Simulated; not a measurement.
**Th2Si (antifluorite): from the first guess to the electronic structure**

Aim: bring Th2Si (antifluorite) to zero pressure, then compute its bands, density of states and charges. The start comes from a prototype table, not from a measured structure.

Method: DFT PBEsol, scalar-relativistic, plane waves, PAW.

2 further runs of the same task are left out: 2 set aside as unsound or not needed.

### Step 1. The structure to begin with

The structure is cubic, space group Fm-3m (No. 225). The conventional cell has a = 7.283 Å, b = 7.283 Å, c = 7.283 Å, α = 90.00°, β = 90.00°, γ = 90.00°. Th (site symmetry -43m) is surrounded by 4 Si at 3.15 Å. Si (site symmetry m-3m) has 8 Th at 3.15 Å as nearest neighbours.

Structure file:

```xyz
3
Lattice="0.0000 3.6417 3.6417 3.6417 0.0000 3.6417 3.6417 3.6417 0.0000" Properties=species:S:1:pos:R:3 pbc="T T T"
Th    1.8208    1.8208    1.8208
Th    5.4625    5.4625    5.4625
Si    0.0000    0.0000    0.0000
```

### Step 2. At the starting volume (PBEsol, 4×4×4 mesh)

Input file input.yaml:

```yaml
crystal:
  lattice:
    - [0.0, 3.6416560512, 3.6416560512]
    - [3.6416560512, 0.0, 3.6416560512]
    - [3.6416560512, 3.6416560512, 0.0]
  atoms:
    - { symbol: Th, position: [0.25, 0.25, 0.25] }
    - { symbol: Th, position: [0.75, 0.75, 0.75] }
    - { symbol: Si, position: [0.0, 0.0, 0.0] }
basis:
  ecutwfc: 420
  ecutrho_ratio: 4
kpoints:
  mp_grid: { grid: [4, 4, 4] }
hamiltonian:
  xc: pbesol
scf:
  occupations: { method: gaussian, width: 0.05 }
output:
  forces: true
  stress: true
  eigenvalues: true
```

Run with:

```console
> dft run input.yaml --threads 4 --pin off --max-ram 4096MiB --backend cpu --events-out ev --progress --plain --runs-dir out
```

What it wrote, cut to the lines that bear on the results:

```text
Warning: RAYON_NUM_THREADS=4 ignored (pool sized by the plan → 4); use --threads N
[...]
Pseudopotentials: kind: paw
Pseudopotential: Th, paw, valence charge 12, recommended cutoff 420 eV (normal), Th.paw
Pseudopotential: Si, paw, valence charge 4, recommended cutoff 420 eV (normal), Si.paw
Functional definition: PBEsol
[...]
Crystal: 3 atoms, lattice volume = 96.589 Å³
Basis set: ecut = 420 eV, 1917 PW (Γ), exchange–correlation on 72×72×72 points (8 copies of the dense FFT grid, shifted against one another)
Bands: 18, of which v1, the nominal top of the filled ones, is band 14 counted from 1 (13 counted from 0)
Symmetry: 48 space group operations
Space group: Fm-3m (ITA 225), of the structure as read, at distance tolerance 4.6e-5 Å
k-points: 8 of 64
[...]
SCF iter   1: F=—  HF=-26733.967519 eV  |F-HF|=—  |Δ(HF+E_count)|=         —  Δρ=3.90e-3  dr2=3.43e-2  ethr=1.77e-3  ⟨swp⟩=5.8  Hψ=723  notcnv=0
[...]
SCF iter   6: F=-26733.958615 eV  HF=-26733.958615 eV  |F-HF|=8.40e-9  |Δ(HF+E_count)|=   6.59e-8  Δρ=6.11e-6  dr2=4.32e-8  ethr=3.57e-10  ⟨swp⟩=8.2  Hψ=756  notcnv=0
[...]
SCF converged after 6 iterations
Free energy (F): -26733.958615 eV
[...]
E sigma→0 (E₀):  -26733.950421 eV
Entropy (-TS):   -0.016389 eV (-5.463 meV/atom)
Fermi energy:    11.496415 eV
[...]
--- Forces (eV/Å), atoms counted from 1 ---
  atom   1  Th    -0.00000000     0.00000000     0.00000000
  atom   2  Th    -0.00000000    -0.00000000    -0.00000000
  atom   3  Si    -0.00000000     0.00000000     0.00000000
[...]
--- Stress (GPa, compression-positive) ---
       -8.586989      -0.000000       0.000000
        0.000000      -8.586989      -0.000000
       -0.000000       0.000000      -8.586989
  P = ⅓ Tr σ = -8.5870 GPa (-85.870 kbar)
--- Band table (eV; the first three rows and the last of 8) ---
  k-point 0: bands = ["-28.5574", "-28.3819", "-6.6933", "-6.6933", "-6.6933", "-5.9002", "-5.9002", "-5.9002", "3.3408", "8.3344", "8.3344", "8.3344", "9.9439", "9.9439", "10.6153", "13.0770", "13.0770", "13.0770"]
[...]
```

Wall time 0.65 s (4 threads of Intel Xeon 6975P-C (Granite Rapids), shared host); peak memory 0.44 GiB.

Result: volume 32.196 Å³/atom, pressure -8.59 GPa, no gap.

### Step 3. Next volume: 30.586 Å³/atom (PBEsol, 4×4×4 mesh)

Edit input.yaml of step 2 so:

```diff
@@ -2,5 +2,5 @@
   lattice:
-    - [0.0, 3.6416560512, 3.6416560512]
-    - [3.6416560512, 0.0, 3.6416560512]
-    - [3.6416560512, 3.6416560512, 0.0]
+    - [0.0, 3.579921141, 3.579921141]
+    - [3.579921141, 0.0, 3.579921141]
+    - [3.579921141, 3.579921141, 0.0]
   atoms:
```

Run with:

```console
> dft run input.yaml --threads 4 --pin off --max-ram 4096MiB --backend cpu --events-out ev --progress --plain --runs-dir out
```

What it wrote, cut to the lines that bear on the results:

```text
Warning: RAYON_NUM_THREADS=4 ignored (pool sized by the plan → 4); use --threads N
[...]
[... 4 set-up lines as earlier in the session ...]
[...]
Crystal: 3 atoms, lattice volume = 91.759 Å³
Basis set: ecut = 420 eV, 1807 PW (Γ), exchange–correlation on 72×72×72 points (8 copies of the dense FFT grid, shifted against one another)
Bands: 18, of which v1, the nominal top of the filled ones, is band 14 counted from 1 (13 counted from 0)
[... 1 set-up line as earlier in the session ...]
Space group: Fm-3m (ITA 225), of the structure as read, at distance tolerance 4.5e-5 Å
k-points: 8 of 64
[...]
SCF iter   1: F=—  HF=-26734.191919 eV  |F-HF|=—  |Δ(HF+E_count)|=         —  Δρ=4.05e-3  dr2=3.42e-2  ethr=1.77e-3  ⟨swp⟩=5.8  Hψ=735  notcnv=0
[...]
SCF iter   6: F=-26734.183262 eV  HF=-26734.183262 eV  |F-HF|=2.08e-9  |Δ(HF+E_count)|=   9.67e-8  Δρ=1.95e-6  dr2=3.38e-9  ethr=2.69e-10  ⟨swp⟩=4.1  Hψ=684  notcnv=0
[...]
SCF converged after 6 iterations
Free energy (F): -26734.183262 eV
[...]
E sigma→0 (E₀):  -26734.176423 eV
Entropy (-TS):   -0.013679 eV (-4.560 meV/atom)
Fermi energy:    12.220295 eV
[...]
--- Forces (eV/Å), atoms counted from 1 ---
  atom   1  Th    -0.00000000    -0.00000000     0.00000000
  atom   2  Th    -0.00000000     0.00000000     0.00000000
  atom   3  Si    -0.00000000     0.00000000    -0.00000000
[...]
--- Stress (GPa, compression-positive) ---
       -6.182979       0.000000       0.000000
        0.000000      -6.182979      -0.000000
        0.000000       0.000000      -6.182979
  P = ⅓ Tr σ = -6.1830 GPa (-61.830 kbar)
--- Band table (eV; the first three rows and the last of 8) ---
  k-point 0: bands = ["-27.7189", "-27.5005", "-5.9410", "-5.9410", "-5.9410", "-5.0272", "-5.0272", "-5.0272", "3.9125", "8.8713", "8.8713", "8.8713", "10.5408", "10.5408", "11.3448", "13.8951", "13.8951", "13.8951"]
[...]
```

Wall time 0.66 s (4 threads of Intel Xeon 6975P-C (Granite Rapids), shared host); peak memory 0.43 GiB.

Result: volume 30.586 Å³/atom, pressure -6.18 GPa, metallic.

### Step 4. Stepping to 29.057 Å³/atom (PBEsol, 4×4×4 mesh)

Edit input.yaml of step 3 so:

```diff
@@ -2,5 +2,5 @@
   lattice:
-    - [0.0, 3.579921141, 3.579921141]
-    - [3.579921141, 0.0, 3.579921141]
-    - [3.579921141, 3.579921141, 0.0]
+    - [0.0, 3.5192327874, 3.5192327874]
+    - [3.5192327874, 0.0, 3.5192327874]
+    - [3.5192327874, 3.5192327874, 0.0]
   atoms:
```

Run with:

```console
> dft run input.yaml --threads 4 --pin off --max-ram 4096MiB --backend cpu --events-out ev --progress --plain --runs-dir out
```

What it wrote, cut to the lines that bear on the results:

```text
Warning: RAYON_NUM_THREADS=4 ignored (pool sized by the plan → 4); use --threads N
[...]
[... 4 set-up lines as earlier in the session ...]
[...]
Crystal: 3 atoms, lattice volume = 87.171 Å³
Basis set: ecut = 420 eV, 1687 PW (Γ), exchange–correlation on 72×72×72 points (8 copies of the dense FFT grid, shifted against one another)
Bands: 18, of which v1, the nominal top of the filled ones, is band 14 counted from 1 (13 counted from 0)
[... 1 set-up line as earlier in the session ...]
Space group: Fm-3m (ITA 225), of the structure as read, at distance tolerance 4.4e-5 Å
k-points: 8 of 64
[...]
SCF iter   1: F=—  HF=-26734.327067 eV  |F-HF|=—  |Δ(HF+E_count)|=         —  Δρ=4.06e-3  dr2=3.11e-2  ethr=1.77e-3  ⟨swp⟩=6.0  Hψ=723  notcnv=0
[...]
SCF iter   6: F=-26734.318329 eV  HF=-26734.318329 eV  |F-HF|=1.23e-8  |Δ(HF+E_count)|=   1.05e-7  Δρ=4.05e-6  dr2=2.17e-8  ethr=3.57e-10  ⟨swp⟩=7.5  Hψ=702  notcnv=0
[...]
SCF converged after 6 iterations
Free energy (F): -26734.318329 eV
[...]
E sigma→0 (E₀):  -26734.311798 eV
Entropy (-TS):   -0.013063 eV (-4.354 meV/atom)
Fermi energy:    12.982675 eV
[...]
--- Forces (eV/Å), atoms counted from 1 ---
  atom   1  Th    -0.00000000     0.00000000     0.00000000
  atom   2  Th     0.00000000     0.00000000     0.00000000
  atom   3  Si    -0.00000000     0.00000000     0.00000000
[...]
--- Stress (GPa, compression-positive) ---
       -3.115946      -0.000000       0.000000
       -0.000000      -3.115946       0.000000
       -0.000000      -0.000000      -3.115946
  P = ⅓ Tr σ = -3.1159 GPa (-31.159 kbar)
--- Band table (eV; the first three rows and the last of 8) ---
  k-point 0: bands = ["-26.8514", "-26.5806", "-5.1649", "-5.1649", "-5.1649", "-4.1166", "-4.1166", "-4.1166", "4.5233", "9.4364", "9.4364", "9.4364", "11.1666", "11.1666", "12.0940", "14.7445", "14.7445", "14.7445"]
[...]
```

Wall time 0.62 s (4 threads of Intel Xeon 6975P-C (Granite Rapids), shared host); peak memory 0.43 GiB.

This gives: volume 29.057 Å³/atom, pressure -3.12 GPa, metallic.

### Step 5. Stepping to 27.855 Å³/atom (PBEsol, 4×4×4 mesh)

Edit input.yaml of step 4 so:

```diff
@@ -2,5 +2,5 @@
   lattice:
-    - [0.0, 3.5192327874, 3.5192327874]
-    - [3.5192327874, 0.0, 3.5192327874]
-    - [3.5192327874, 3.5192327874, 0.0]
+    - [0.0, 3.4700167887, 3.4700167887]
+    - [3.4700167887, 0.0, 3.4700167887]
+    - [3.4700167887, 3.4700167887, 0.0]
   atoms:
```

Run with:

```console
> dft run input.yaml --threads 4 --pin off --max-ram 4096MiB --backend cpu --events-out ev --progress --plain --runs-dir out
```

What it wrote, cut to the lines that bear on the results:

```text
Warning: RAYON_NUM_THREADS=4 ignored (pool sized by the plan → 4); use --threads N
[...]
[... 4 set-up lines as earlier in the session ...]
[...]
Crystal: 3 atoms, lattice volume = 83.565 Å³
Basis set: ecut = 420 eV, 1639 PW (Γ), exchange–correlation on 72×72×72 points (8 copies of the dense FFT grid, shifted against one another)
Bands: 18, of which v1, the nominal top of the filled ones, is band 14 counted from 1 (13 counted from 0)
[... 2 set-up lines as earlier in the session ...]
k-points: 8 of 64
[...]
SCF iter   1: F=—  HF=-26734.364476 eV  |F-HF|=—  |Δ(HF+E_count)|=         —  Δρ=4.10e-3  dr2=2.93e-2  ethr=1.77e-3  ⟨swp⟩=5.5  Hψ=733  notcnv=0
[...]
SCF iter   6: F=-26734.355571 eV  HF=-26734.355571 eV  |F-HF|=9.26e-9  |Δ(HF+E_count)|=   1.34e-7  Δρ=3.58e-6  dr2=1.56e-8  ethr=3.57e-10  ⟨swp⟩=6.9  Hψ=708  notcnv=0
[...]
SCF converged after 6 iterations
Free energy (F): -26734.355571 eV
[...]
E sigma→0 (E₀):  -26734.349660 eV
Entropy (-TS):   -0.011824 eV (-3.941 meV/atom)
Fermi energy:    13.635459 eV
[...]
--- Forces (eV/Å), atoms counted from 1 ---
  atom   1  Th    -0.00000000     0.00000000     0.00000000
  atom   2  Th     0.00000000     0.00000000     0.00000000
  atom   3  Si    -0.00000000     0.00000000    -0.00000000
[...]
--- Stress (GPa, compression-positive) ---
       -0.092461       0.000000       0.000000
        0.000000      -0.092461      -0.000000
        0.000000       0.000000      -0.092461
  P = ⅓ Tr σ = -0.0925 GPa (-0.925 kbar)
--- Band table (eV; the first three rows and the last of 8) ---
  k-point 0: bands = ["-26.1175", "-25.7954", "-4.5105", "-4.5105", "-4.5105", "-3.3404", "-3.3404", "-3.3404", "5.0552", "9.9216", "9.9216", "9.9216", "11.7020", "11.7020", "12.7276", "15.4664", "15.4664", "15.4664"]
[...]
```

Run time: 0.36 s. Hardware: 4 threads of Intel Xeon 6975P-C (Granite Rapids), shared host; peak memory 0.43 GiB.

Result: volume 27.855 Å³/atom, pressure -0.09 GPa, metallic.

### Step 6. The same volume on a finer mesh

Edit input.yaml of step 5 so:

```diff
@@ -13,3 +13,3 @@
 kpoints:
-  mp_grid: { grid: [4, 4, 4] }
+  mp_grid: { grid: [8, 8, 8] }
 hamiltonian:
```

Run with:

```console
> dft run input.yaml --threads 4 --pin off --max-ram 4096MiB --backend cpu --events-out ev --progress --plain --runs-dir out
```

What it wrote, cut to the lines that bear on the results:

```text
Warning: RAYON_NUM_THREADS=4 ignored (pool sized by the plan → 4); use --threads N
[...]
[... 4 set-up lines as earlier in the session ...]
[...]
Crystal: 3 atoms, lattice volume = 83.565 Å³
Basis set: ecut = 420 eV, 1639 PW (Γ), exchange–correlation on 72×72×72 points (8 copies of the dense FFT grid, shifted against one another)
Bands: 18, of which v1, the nominal top of the filled ones, is band 14 counted from 1 (13 counted from 0)
[... 2 set-up lines as earlier in the session ...]
k-points: 29 of 512
[...]
SCF iter   1: F=—  HF=-26734.406171 eV  |F-HF|=—  |Δ(HF+E_count)|=         —  Δρ=4.03e-3  dr2=2.92e-2  ethr=1.77e-3  ⟨swp⟩=5.5  Hψ=2719  notcnv=0
[...]
SCF iter   6: F=-26734.397752 eV  HF=-26734.397752 eV  |F-HF|=3.41e-9  |Δ(HF+E_count)|=   1.21e-7  Δρ=2.09e-6  dr2=5.25e-9  ethr=3.57e-10  ⟨swp⟩=7.1  Hψ=2427  notcnv=0
[...]
SCF converged after 6 iterations
Free energy (F): -26734.397752 eV
[...]
E sigma→0 (E₀):  -26734.395645 eV
Entropy (-TS):   -0.004213 eV (-1.404 meV/atom)
Fermi energy:    13.627335 eV
[...]
--- Forces (eV/Å), atoms counted from 1 ---
  atom   1  Th    -0.00000000    -0.00000000    -0.00000000
  atom   2  Th     0.00000000     0.00000000    -0.00000000
  atom   3  Si    -0.00000000    -0.00000000    -0.00000000
[...]
--- Stress (GPa, compression-positive) ---
        0.424242       0.000000       0.000000
        0.000000       0.424242      -0.000000
       -0.000000      -0.000000       0.424242
  P = ⅓ Tr σ = 0.4242 GPa (4.242 kbar)
--- Band table (eV; the first three rows and the last of 29) ---
  k-point 0: bands = ["-26.1409", "-25.8196", "-4.5219", "-4.5219", "-4.5219", "-3.3541", "-3.3541", "-3.3541", "5.0512", "9.9206", "9.9206", "9.9206", "11.7050", "11.7050", "12.7203", "15.4427", "15.4427", "15.4427"]
[...]
```

Wall time 1 s (4 threads of Intel Xeon 6975P-C (Granite Rapids), shared host); peak memory 0.47 GiB.

In short: volume 27.855 Å³/atom, pressure 0.42 GPa, a metal on this mesh.

### Step 7. Stepping to 27.966 Å³/atom

Edit input.yaml of step 6 so:

```diff
@@ -2,5 +2,5 @@
   lattice:
-    - [0.0, 3.4700167887, 3.4700167887]
-    - [3.4700167887, 0.0, 3.4700167887]
-    - [3.4700167887, 3.4700167887, 0.0]
+    - [0.0, 3.4746373225, 3.4746373225]
+    - [3.4746373225, 0.0, 3.4746373225]
+    - [3.4746373225, 3.4746373225, 0.0]
   atoms:
```

Run with:

```console
> dft run input.yaml --threads 4 --pin off --max-ram 4096MiB --backend cpu --events-out ev --progress --plain --runs-dir out
```

What it wrote, cut to the lines that bear on the results:

```text
Warning: RAYON_NUM_THREADS=4 ignored (pool sized by the plan → 4); use --threads N
[...]
[... 4 set-up lines as earlier in the session ...]
[...]
Crystal: 3 atoms, lattice volume = 83.899 Å³
Basis set: ecut = 420 eV, 1639 PW (Γ), exchange–correlation on 72×72×72 points (8 copies of the dense FFT grid, shifted against one another)
Bands: 18, of which v1, the nominal top of the filled ones, is band 14 counted from 1 (13 counted from 0)
[... 2 set-up lines as earlier in the session ...]
k-points: 29 of 512
[...]
SCF iter   1: F=—  HF=-26734.407026 eV  |F-HF|=—  |Δ(HF+E_count)|=         —  Δρ=4.01e-3  dr2=2.91e-2  ethr=1.77e-3  ⟨swp⟩=5.5  Hψ=2710  notcnv=0
[...]
SCF iter   6: F=-26734.398301 eV  HF=-26734.398301 eV  |F-HF|=4.10e-9  |Δ(HF+E_count)|=   1.13e-7  Δρ=2.19e-6  dr2=6.02e-9  ethr=3.57e-10  ⟨swp⟩=7.2  Hψ=2438  notcnv=0
[...]
SCF converged after 6 iterations
Free energy (F): -26734.398301 eV
[...]
E sigma→0 (E₀):  -26734.396190 eV
Entropy (-TS):   -0.004222 eV (-1.407 meV/atom)
Fermi energy:    13.565734 eV
[...]
--- Forces (eV/Å), atoms counted from 1 ---
  atom   1  Th     0.00000000     0.00000000     0.00000000
  atom   2  Th     0.00000000    -0.00000000    -0.00000000
  atom   3  Si    -0.00000000     0.00000000     0.00000000
[...]
--- Stress (GPa, compression-positive) ---
        0.106673       0.000000      -0.000000
       -0.000000       0.106673       0.000000
        0.000000       0.000000       0.106673
  P = ⅓ Tr σ = 0.1067 GPa (1.067 kbar)
--- Band table (eV; the first three rows and the last of 29) ---
  k-point 0: bands = ["-26.2109", "-25.8948", "-4.5842", "-4.5842", "-4.5842", "-3.4284", "-3.4284", "-3.4284", "5.0001", "9.8742", "9.8742", "9.8742", "11.6537", "11.6537", "12.6597", "15.3737", "15.3737", "15.3737"]
[...]
```

It took 1.4 s on 4 threads of Intel Xeon 6975P-C (Granite Rapids), shared host; peak memory 0.48 GiB.

This gives: volume 27.966 Å³/atom, pressure 0.11 GPa, metallic.

### Step 8. The way to zero pressure

| step | level | mesh | relaxed | volume (Å³/atom) | pressure (GPa) |
| --- | --- | --- | --- | --- | --- |
| 2 | PBEsol | 4×4×4 | nothing | 32.196 | -8.59 |
| 3 | PBEsol | 4×4×4 | nothing | 30.586 | -6.18 |
| 4 | PBEsol | 4×4×4 | nothing | 29.057 | -3.12 |
| 5 | PBEsol | 4×4×4 | nothing | 27.855 | -0.09 |
| 6 | PBEsol | 8×8×8 | nothing | 27.855 | 0.42 |
| 7 | PBEsol | 8×8×8 | nothing | 27.966 | 0.11 |

The cell before and after:

| cell as typed | before | after | change |
| --- | --- | --- | --- |
| a (Å) | 5.150 | 4.914 | -4.6 % |
| b (Å) | 5.150 | 4.914 | -4.6 % |
| c (Å) | 5.150 | 4.914 | -4.6 % |
| volume (Å³/atom) | 32.196 | 27.966 | -13.1 % |
| shortest distance (Å) | 3.154 | 3.009 | -4.6 % |
| space group | Fm-3m | Fm-3m | same |

(Continued in part 2 of 2.)
